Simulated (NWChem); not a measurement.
cyclopentadiene (C$_{5}$H$_{6}$); SMILES C1=CC=CC1

```xyz
11

C      0.7352     0.0000    -0.9921
C      1.1815     0.0000     0.2811
C      0.0000     0.0000     1.2172
C     -1.1815     0.0000     0.2811
C     -0.7352     0.0000    -0.9921
H      1.3476     0.0000    -1.8881
H      2.2144     0.0000     0.6102
H      0.0000     0.8785     1.8808
H      0.0000    -0.8785     1.8808
H     -2.2144     0.0000     0.6102
H     -1.3476     0.0000    -1.8881
```
Atoms are numbered in this order, from 1.

Program: NWChem. Pople sets run with spherical d functions. Coordinates come from a B3LYP/6-31G* (spherical d) optimisation. Level: B3LYP/6-31G* with SMD (1 M gas to 1 M solution), gas-phase geometry.

For solvent toluene:

| Property | Result |
|---|---|
| solvation free energy (kcal/mol) | -4.7 |
| cavity-dispersion-structure term (kcal/mol) | -3.0 |
| dipole in solution (D) | 0.57 |

### Question
Estimate the same quantities for solvent water.

### Answer
| Item | Result |
|---|---|
| solvation free energy (kcal/mol) | -0.5 |
| cavity-dispersion-structure term (kcal/mol) | 2.5 |
| dipole in solution (D) | 0.71 |
